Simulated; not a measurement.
# NbMoS3: what a guessed cell relaxes into, part 2 of 2

Aim: relax a trial structure of NbMoS3 and see where it ends.

DFT PBE, scalar-relativistic, plane waves, PAW.

## 4. Full relaxation

The end of the coarse run is made exact in the group found at a tolerance of 0.06 Å and reduced to its primitive cell.

The input, input.yaml:

```yaml
crystal:
  lattice:
    - [3.254118218, -3.5131355467, 0.0]
    - [3.254118218, 3.5131355467, 0.0]
    - [0.0, 0.0, 4.7787910111]
  atoms:
    - { symbol: Nb, position: [0.0, 0.0, 0.0], spin: 0.23 }
    - { symbol: Mo, position: [0.5, 0.5, 0.5], spin: 4.21 }
    - { symbol: S, position: [0.0, 0.0, 0.5] }
    - { symbol: S, position: [0.0, 0.5, 0.0] }
    - { symbol: S, position: [0.5, 0.0, 0.0] }
basis:
  ecutwfc: 420
kpoints:
  mp_grid: { grid: [8, 8, 8] }
hamiltonian:
  xc: pbe
scf:
  occupations: { method: gaussian, width: 0.1 }
output:
  forces: true
  stress: true
  eigenvalues: true
  populations: true
  write_density: true
  write_potential: true
  elf: true
  volumetric_format: npy
magnetization:
  spin_polarized: true
relax:
  adjacent_minimum: "off"
  f_tol: 0.01
  max_steps: 80
  cell: { stress_tol: 0.05 }
```

Command:

```sh
dft run input.yaml --threads 1 --pin off --max-ram 2560MiB --backend cpu --events-out ev --progress --plain --runs-dir out
```

The log of the run:

```text
Warning: RAYON_NUM_THREADS=1 ignored (pool sized by the plan → 1); use --threads N
Engine: dft, x86_64-unknown-linux-gnu
Pseudopotentials: kind: paw
Pseudopotential: Nb, paw, valence charge 13, recommended cutoff 420 eV (normal), Nb.paw
Pseudopotential: Mo, paw, valence charge 14, recommended cutoff 420 eV (normal), Mo.paw
Pseudopotential: S, paw, valence charge 6, recommended cutoff 420 eV (normal), S.paw
Functional definition: PBE
  parameter kappa = 0.804
  parameter beta = 0.06672455060314922
  exchange = pbe_x(kappa = kappa, mu = beta*pi^2/3)
  correlation = pbe_c(beta = beta)
Crystal: 5 atoms, lattice volume = 109.264 Å³
Basis set: ecut = 420 eV, 2107 PW (Γ), exchange–correlation on 72×72×64 points (8 copies of the dense FFT grid, shifted against one another)
Bands: 30, of which v1, the nominal top of the filled ones, is band 23 counted from 1 (22 counted from 0)
Symmetry: 8 space group operations
Space group: Cmmm (ITA 65), of the structure as read, at distance tolerance 4.8e-5 Å
Magnetic group: BNS 65.481 (UNI 579), of the structure as read, at distance tolerance 4.8e-5 Å
k-points: 105 of 512
Non-local potential: Nb, projectors of the file, l = 0: 3, l = 1: 2, l = 2: 2, l = 3: 1
Non-local potential: Mo, projectors of the file, l = 0: 3, l = 1: 2, l = 2: 2, l = 3: 1
Non-local potential: S, projectors of the file, l = 0: 2, l = 1: 2, l = 2: 2
PAW form: soft (Blöchl's): semilocal exchange-correlation on the pseudo side does not see the compensation charge
PAW one-centre angular grid: Nb, 590 points (default); XC on 64 Gauss nodes
PAW one-centre angular grid: Mo, 590 points (default); XC on 64 Gauss nodes
PAW one-centre angular grid: S, 110 points (default); XC on 64 Gauss nodes
Initial density: superposition of atomic densities (chi_scale 0.1, normalization cell, long waves kept (reshape's long-wave potential 0.01 eV rms))
Starting moments: Σ|m| = 4.44 μB on 2 of 5 sites
Initial wavefunctions: pseudopotential atomic-orbital guess
Functional: x = pbe(κ = 0.804, μ = 0.2195149727645171), c = pbe(β = 0.06672455060314922)
SCF iter   1: F=—  HF=-12214.824648 eV  |F-HF|=—  |Δ(HF+E_count)|=         —  Δρ=4.56e-2 (↑4.56e-2 ↓2.66e-2)  dr2=1.57e1  dr2_m=1.77e-1  M=3.735 μB ∫|m|=3.896 μB  β_m=0.30  ethr=3.10e-3  ⟨swp⟩=5.5  Hψ=24749  notcnv=0
Mixer restart at iter 1: flushing history
preconditioner: auto → Kerker (q_TF=auto, 2.353 Å⁻¹)  [metal: Δε(μ)=0.001 eV  Ē_g=7.634 eV  σ=0.100 eV  W_gap=0.00  n_scr=26 (ndim 8)  ℏωp=19.1 eV  f_vac=0.000  D(μ)=8.64/eV (n_scr^D=90)]
spin=Collinear: Kerker preconditioning applied to the charge; magnetization (m = ρ↑ − ρ↓) channel mixes plain (no charge-response kernel on spin).
SCF iter   2: F=—  HF=-12214.228903 eV  |F-HF|=—  |Δ(HF+E_count)|=   5.96e-1  Δρ=2.67e-2 (↑2.67e-2 ↓2.13e-2)  dr2=8.00e0  dr2_m=2.34e-2  M=3.895 μB ∫|m|=4.066 μB  β_m=0.60  ethr=3.10e-3  ⟨swp⟩=2.8  Hψ=11287  notcnv=0  defer=224
SCF iter   3: F=—  HF=-12212.452800 eV  |F-HF|=—  |Δ(HF+E_count)|=    1.78e0  Δρ=1.37e-2 (↑1.37e-2 ↓6.74e-3)  dr2=2.70e-1  dr2_m=5.23e-2  M=4.167 μB ∫|m|=4.521 μB  β_m=0.80  ethr=3.10e-3  ⟨swp⟩=3.4  Hψ=15072  notcnv=0  defer=210
SCF iter   4: F=—  HF=-12212.913135 eV  |F-HF|=—  |Δ(HF+E_count)|=         —  Δρ=6.83e-3 (↑6.83e-3 ↓2.98e-3)  dr2=6.45e-2  dr2_m=1.70e-2  M=4.244 μB ∫|m|=4.697 μB  β_m=0.80  ethr=6.00e-4  ⟨swp⟩=2.6  Hψ=14257  notcnv=0  defer=184
Mixer restart at iter 4: flushing history
SCF iter   5: F=—  HF=-12212.946711 eV  |F-HF|=—  |Δ(HF+E_count)|=   3.36e-2  Δρ=2.36e-3 (↑2.36e-3 ↓1.10e-3)  dr2=1.35e-2  dr2_m=1.00e-3  M=4.244 μB ∫|m|=4.702 μB  β_m=0.90  ethr=1.43e-4  ⟨swp⟩=2.2  Hψ=10592  notcnv=0  defer=190
SCF iter   6: F=—  HF=-12212.947614 eV  |F-HF|=—  |Δ(HF+E_count)|=   9.04e-4  Δρ=8.58e-4 (↑8.58e-4 ↓4.74e-4)  dr2=2.24e-3  dr2_m=2.14e-4  M=4.222 μB ∫|m|=4.693 μB  β_m=0.95  ethr=3.01e-5  ⟨swp⟩=2.1  Hψ=9593  notcnv=0  defer=188
SCF iter   7: F=—  HF=-12212.949242 eV  |F-HF|=—  |Δ(HF+E_count)|=   1.63e-3  Δρ=2.12e-4 (↑2.12e-4 ↓1.95e-4)  dr2=4.76e-4  dr2_m=8.61e-6  M=4.221 μB ∫|m|=4.695 μB  β_m=0.97  ethr=4.98e-6  ⟨swp⟩=2.3  Hψ=9979  notcnv=0  defer=187
SCF iter   8: F=—  HF=-12212.949303 eV  |F-HF|=—  |Δ(HF+E_count)|=   6.03e-5  Δρ=8.20e-5 (↑8.20e-5 ↓5.93e-5)  dr2=2.54e-5  dr2_m=1.07e-6  M=4.223 μB ∫|m|=4.697 μB  β_m=0.99  ethr=1.06e-6  ⟨swp⟩=2.4  Hψ=8987  notcnv=0  defer=185
SCF iter   9: F=—  HF=-12212.949148 eV  |F-HF|=—  |Δ(HF+E_count)|=   1.54e-4  Δρ=4.03e-5 (↑4.03e-5 ↓2.07e-5)  dr2=5.67e-6  dr2_m=3.12e-7  M=4.224 μB ∫|m|=4.697 μB  β_m=0.99  ethr=5.64e-8  ⟨swp⟩=2.1  Hψ=9965  notcnv=0  defer=186
SCF iter  10: F=—  HF=-12212.949150 eV  |F-HF|=—  |Δ(HF+E_count)|=   1.38e-6  Δρ=9.10e-6 (↑9.10e-6 ↓6.68e-6)  dr2=4.49e-7  dr2_m=7.03e-9  M=4.223 μB ∫|m|=4.696 μB  β_m=1.00  ethr=1.26e-8  ⟨swp⟩=2.0  Hψ=8766  notcnv=0  defer=185
SCF iter  11: F=—  HF=-12212.949150 eV  |F-HF|=—  |Δ(HF+E_count)|=   3.89e-7  Δρ=2.88e-6 (↑2.88e-6 ↓2.39e-6)  dr2=5.85e-8  dr2_m=5.55e-10  M=4.223 μB ∫|m|=4.696 μB  β_m=1.00  ethr=9.98e-10  ⟨swp⟩=2.0  Hψ=8985  notcnv=0  defer=186
SCF iter  12: F=-12212.949150 eV  HF=-12212.949150 eV  |F-HF|=6.58e-9  |Δ(HF+E_count)|=   3.07e-8  Δρ=1.77e-6 (↑1.77e-6 ↓1.22e-6)  dr2=1.42e-8  dr2_m=4.16e-10  M=4.223 μB ∫|m|=4.696 μB  ethr=1.30e-10  ⟨swp⟩=10.1  Hψ=37959  notcnv=0
SCF 1 converged in 12 iterations: F = -12212.949150 eV  dr2 = 1.42e-8
relax step   1: F+E_penalty+E_count = -12212.94915017 eV  Δ(F+E_penalty+E_count) = +0.000e0 eV  max|allowed force component| = 4.039e-29 eV/Å  Δτ_max = 0.0000 Å  P = -0.161 GPa  Ω = 109.264 Å³  (12 SCF iters, dr2 threshold 1.00e-7 eV, accepted)
[... 16 lines left out ...]
relax step   2: F+E_penalty+E_count = -12212.95179285 eV  Δ(F+E_penalty+E_count) = -2.643e-3 eV  max|allowed force component| = 2.130e-29 eV/Å  Δτ_max = 0.0000 Å  P = -0.019 GPa  Ω = 109.007 Å³  energy of the carried Pulay correction = +2.806e-5 eV  (7 SCF iters, dr2 threshold 5.00e-7 eV, accepted)
[... 16 lines left out ...]
relax step   3: F+E_penalty+E_count = -12212.96584138 eV  Δ(F+E_penalty+E_count) = -1.405e-2 eV  max|allowed force component| = 1.925e-29 eV/Å  Δτ_max = 0.0000 Å  P = +0.122 GPa  Ω = 107.879 Å³  energy of the carried Pulay correction = +1.539e-4 eV  (9 SCF iters, dr2 threshold 4.36e-7 eV, accepted)
[... 14 lines left out ...]
relax step   4: F+E_penalty+E_count = -12212.96634155 eV  Δ(F+E_penalty+E_count) = -5.002e-4 eV  max|allowed force component| = 4.102e-29 eV/Å  Δτ_max = 0.0000 Å  P = +0.043 GPa  Ω = 107.768 Å³  energy of the carried Pulay correction = +1.667e-4 eV  (8 SCF iters, dr2 threshold 1.87e-7 eV, accepted)
[... 14 lines left out ...]
relax step   5: F+E_penalty+E_count = -12212.96643695 eV  Δ(F+E_penalty+E_count) = -9.541e-5 eV  max|allowed force component| = 1.081e-29 eV/Å  Δτ_max = 0.0000 Å  P = -0.006 GPa  Ω = 107.772 Å³  energy of the carried Pulay correction = +1.665e-4 eV  (8 SCF iters, dr2 threshold 6.61e-8 eV, accepted)
[... 14 lines left out ...]
relax step   6: F+E_penalty+E_count = -12212.96643867 eV  Δ(F+E_penalty+E_count) = -1.719e-6 eV  max|allowed force component| = 1.029e-29 eV/Å  Δτ_max = 0.0000 Å  P = -0.006 GPa  Ω = 107.772 Å³  stress off target by 3.01e-2 GPa  SCF on the basis re-selected at this cell (its energy is not comparable with the rows above)  (8 SCF iters)
basis re-selected at this cell: Δ(F+E_penalty+E_count) = -1.719e-6 eV, ΔP = -0.000 GPa vs the last step (what re-selecting the basis moved, of the pressure what is left beyond the Pulay correction that the steps carried, after the strain that the cell walked since its last selection, with what the two solves' SCF thresholds leave and, on support functions, any second-order correction that the steps lacked; it is no measure of the basis error at this ecutwfc). The dense FFT grid was sized anew with the basis: this SCF ran on 32×32×36 points, the steps before it on 36×36×32, so part of this shift can come from that change (see relax.cell in the input reference). This SCF's stress stands 3.01e-2 GPa from its target on what of the cell is left free (relax.cell.stress_tol is 5.00e-2 GPa) and its largest allowed force component is 1.03e-29 eV/Å (relax.f_tol is 1.00e-2 eV/Å): within both
SCF converged after 8 iterations
Magnetization: 4.1864 μB (24.5932 up, 20.4068 down)
Absolute magnetization: 4.7027 μB (∫|ρ↑−ρ↓|, with the PAW one-centre terms)
Spin contamination: 0.2737 ħ² per cell (⟨S²⟩ above its minimum at these occupations)
Per-site moments (μB) at R_I (Å): [(0.10166638573482727, 0.9865488414674544), (3.5512905831653776, 1.2537644538144197), (-0.03091197167308081, 0.9900240318360106), (-0.07782326576777564, 0.9865488414674544), (-0.07782326576777587, 0.9865488414674544)]
Free energy (F): -12212.966439 eV
Harris-Foulkes:  -12212.966439 eV  (|F-HF|=4.73e-11)
Internal energy: -12212.951218 eV  (E = F + TS)
E sigma→0 (E₀):  -12212.958829 eV
Entropy (-TS):   -0.015220 eV (-3.044 meV/atom)
Fermi energy:    9.331859 eV
--- Per-component energies (eV) ---
  E_band       = -358.962822
  E_kinetic    = 1154.815516
  E_local      = -2752.496658  (includes V_loc(G=0)·N_el)
  E_nonlocal   = 352.900681
  E_hartree    = 926.950456
  E_xc         = -646.990213
  E_vxc        = -699.586970  (∫ρ·V_xc dr)
  E_paw        = -8077.496328  (= ΣΔE_a)
  E_vpaw       = -268.496353  (= ΣTr[D̂ρ^β])
  E_aug_tail   = 0.000060  (compensation charges beyond the density's cutoff)
  E_ewald      = -3170.634733
  E_smearing   = -0.015220  (= −TS)
  E_closure    = -0.000000  (closes the sum)
  Σ components = -12212.966439   (vs F -12212.966439, Δ=0.00e0)
--- Forces (eV/Å), atoms counted from 1 ---
  atom   1  Nb    -0.00000000     0.00000000     0.00000000
  atom   2  Mo    -0.00000000    -0.00000000     0.00000000
  atom   3  S     -0.00000000     0.00000000     0.00000000
  atom   4  S      0.00000000    -0.00000000     0.00000000
  atom   5  S      0.00000000    -0.00000000     0.00000000
  max |Σ_I F_I| component: 1.16e-29 eV/Å
--- Stress (GPa, compression-positive) ---
       -0.028925       0.000000      -0.000000
        0.000000      -0.019700      -0.000000
       -0.000000      -0.000000       0.030069
  P = ⅓ Tr σ = -0.0062 GPa (-0.062 kbar)
--- Band table (eV; the first three rows and the last of 210) ---
  k-point 0 ↑: bands = ["-52.4713", "-46.5801", "-26.7161", "-26.6903", "-26.6632", "-22.7248", "-22.7159", "-22.6996", "-4.7371", "-3.3968", "-3.1455", "4.6998", "4.9497", "5.1700", "6.7260", "7.2579", "7.3527", "7.5883", "7.6181", "7.8619", "7.9456", "7.9890", "8.0612", "8.0988", "8.4140", "8.4284", "9.3061", "9.3472", "9.9384", "10.7353"]
[... 3 lines left out ...]
--- Relaxed structure (5 steps of the walk, 5 accepted, 1 SCFs on fresh bases) ---
  F+E_penalty+E_count = -12212.96643867 eV   max|allowed force component| = 1.029e-29 eV/Å   (the final SCF, on the basis selected at the relaxed cell)
  cell:  # Å, volume = 107.7718 Å³
    - [3.039428978944048, -3.693442260135153, 1.111153574705479e-17]
    - [3.039428978944048, 3.693442260135153, 1.1111535747054793e-17]
    - [1.6317694561255722e-17, 1.540126600571254e-33, 4.8001165179927785]
  atoms:
    - { symbol: Nb, position: [5.314605357898065e-36, 1.0255974781930127e-35, -4.636507688359277e-69] }
    - { symbol: Mo, position: [0.5, 0.5, 0.5] }
    - { symbol: S, position: [-1.925929944387236e-34, 1.925929944387236e-34, 0.5] }
    - { symbol: S, position: [-5.551115123125783e-17, 0.5, 0.0] }
    - { symbol: S, position: [0.5, -5.551115123125783e-17, 0.0] }
--- Löwdin populations: 5 sites ---
  site symbol       q [e]    m [muB]
     0     Nb     12.7066     0.1737
     1     Mo     13.2783     4.2702
     2      S      6.2920    -0.0535
     3      S      6.2509    -0.1190
     4      S      6.2509    -0.1190
  spilling = 0.004917 (of n_electrons = 45.000000)
```

Wall time 3.5 min (1 thread of AMD EPYC 7B13 (Zen 3), shared host); peak memory 0.82 GiB.

The steps of the relaxation:

| step | energy from step 1 (eV/cell) | largest force component (eV/Å) | pressure (GPa) | volume (Å³) |
| --- | --- | --- | --- | --- |
| 1 | 0.0000 | 0.0000 | -0.16 | 109.26 |
| 2 | -0.0026 | 0.0000 | -0.02 | 109.01 |
| 3 | -0.0167 | 0.0000 | 0.12 | 107.88 |
| 4 | -0.0172 | 0.0000 | 0.04 | 107.77 |
| 5 | -0.0173 | 0.0000 | -0.01 | 107.77 |
| 6 | -0.0173 | 0.0000 | -0.01 | 107.77 |

Step 1 is the start. Step 6 repeats the geometry before it on a plane-wave basis chosen anew for that cell, so its energy need not be comparable with the rows above.

Lengths and angles in the start's conventional setting:

|  | before | after | change |
| --- | --- | --- | --- |
| a (Å) | 6.508 | 6.079 | -6.6 % |
| b (Å) | 7.026 | 7.387 | +5.1 % |
| c (Å) | 4.779 | 4.800 | +0.4 % |
| volume (Å³/atom) | 21.85 | 21.55 | -1.4 % |
| shortest distance (Å) | 2.389 | 2.392 | +0.1 % |
| space group (0.01 Å) | Cmmm | Cmmm | same |

The run keeps the 8 symmetry operations of the start, so it could not have lowered the symmetry.

Site by site:

| atom | moment in the atom's sphere (μB) | Löwdin electrons |
| --- | --- | --- |
| Nb1 | 0.10 | 12.71 |
| Mo2 | 3.55 | 13.28 |
| S3 | -0.03 | 6.29 |
| S4 | -0.08 | 6.25 |
| S5 | -0.08 | 6.25 |

The Löwdin counts miss 0.22 of the 45 electrons, which the atomic orbitals do not span, so they are no charges.

Axes a, b and c in the maps are those of this run's conventional cell (a, b, c = 6.079, 7.387, 4.800 Å).

Density in a lattice plane of the grid's cell (edges 6.08 and 4.80 Å, at 0.000 of the third edge), which holds Nb and Mo and S.

Ten even steps from ' ' (-0.02 e/Å³) to '@' (6.38 e/Å³):
```
####++::                                  ::++##
++==::..                                  ..::==
....                                          ..
                                                
....                  ......                  ..
......            ..::++**++::..            ....
........          ::**@@@@@@**::          ......
    ....          --##@@@@@@##--          ....  
........          ::**@@@@@@**::          ......
......            ..::++**++::..            ....
....                  ......                  ..
                                                
....                                          ..
++==::..                                  ..::==
####++::                                  ::++##
**##**--                                  --**##
```
Columns run along the first of these edges and rows up along the second, over one cell in 24 and 16 even steps from the bottom left corner. Atoms in the plane (fractional): Nb at (0.00, 0.00), Mo at (0.50, 0.50), S at (1.00, 0.50).

ELF in the same plane.

Ten even steps from '0' (0.01) to '9' (0.84):
```
578621111000000011112687
987311111000000011111378
442111111111111111111124
443321111122222111112334
998753111346664311135789
999985212578887521258999
248996313687678631369984
016997313785258731379961
248996313687678631369984
999985212578887521258999
998753111346664311135789
443321111122222111112334
442111111111111111111124
987311111000000011111378
578621111000000011112687
048731111000000011113784
```
Columns run along the first of these edges and rows up along the second, over one cell in 24 and 16 even steps from the bottom left corner. Atoms in the plane (fractional): Nb at (0.00, 0.00), Mo at (0.50, 0.50), S at (1.00, 0.50).

Both are smooth fields of the valence electrons: close to the nuclei they are not physical.

Spin density (up less down) in a lattice plane of the grid's cell (edges 6.08 and 4.80 Å, at 0.000 of the third edge), which holds Nb and Mo and S.

Values in e/Å³, 10 rows by 12 columns:
```
 0.01  0.01  0.01  0.00  0.01  0.01  0.02  0.01  0.01  0.00  0.01  0.01
 0.01  0.00  0.00  0.01  0.02  0.05  0.07  0.05  0.02  0.01  0.00  0.00
 0.01  0.00  0.00  0.02  0.07  0.23  0.35  0.23  0.07  0.02  0.00  0.00
 0.01 -0.02 -0.01  0.03  0.16  0.71  0.85  0.71  0.16  0.03 -0.01 -0.02
 0.01 -0.04 -0.01  0.03  0.21  0.73  0.91  0.73  0.21  0.03 -0.01 -0.04
 0.01 -0.02 -0.01  0.03  0.16  0.71  0.85  0.71  0.16  0.03 -0.01 -0.02
 0.01  0.00  0.00  0.02  0.07  0.23  0.35  0.23  0.07  0.02  0.00  0.00
 0.01  0.00  0.00  0.01  0.02  0.05  0.07  0.05  0.02  0.01  0.00  0.00
 0.01  0.01  0.01  0.00  0.01  0.01  0.02  0.01  0.01  0.00  0.01  0.01
 0.03  0.04  0.02  0.00  0.00  0.00  0.01  0.00  0.00  0.00  0.02  0.04
```
Columns run along the first of these edges and rows up along the second, over one cell in 12 and 10 even steps from the bottom left corner. Atoms in the plane (fractional): Nb at (0.00, 0.00), Mo at (0.50, 0.50), S at (1.00, 0.50).

Outside the cores ELF peaks at 0.87 in the shell around S, 0.8 Å from S.

## 5. What came out

The summary covers parts 1 to 2. Changes of volume or cell count from the first structure of part 1.

| quantity | value |
| --- | --- |
| symmetry at the end (tolerance 0.05 Å) | space group Cmmm (No. 65) |
| conventional cell | a = 6.079 Å, b = 7.387 Å, c = 4.800 Å, α = 90.00°, β = 90.00°, γ = 90.00° |
| volume | 21.55 Å³/atom |
| energy over the elements | +0.31 eV/atom |
| gap on the mesh | none (metal) |
| total moment | 4.19 μB/cell |

The space group Cmmm (No. 65) is kept, and the volume per atom grows by 26.8 % from the first guess. With a positive formation energy it can't be a ground state. No finished test with a distortion of lower symmetry is shown, so the end may be a saddle point. Other magnetic orders were not searched.
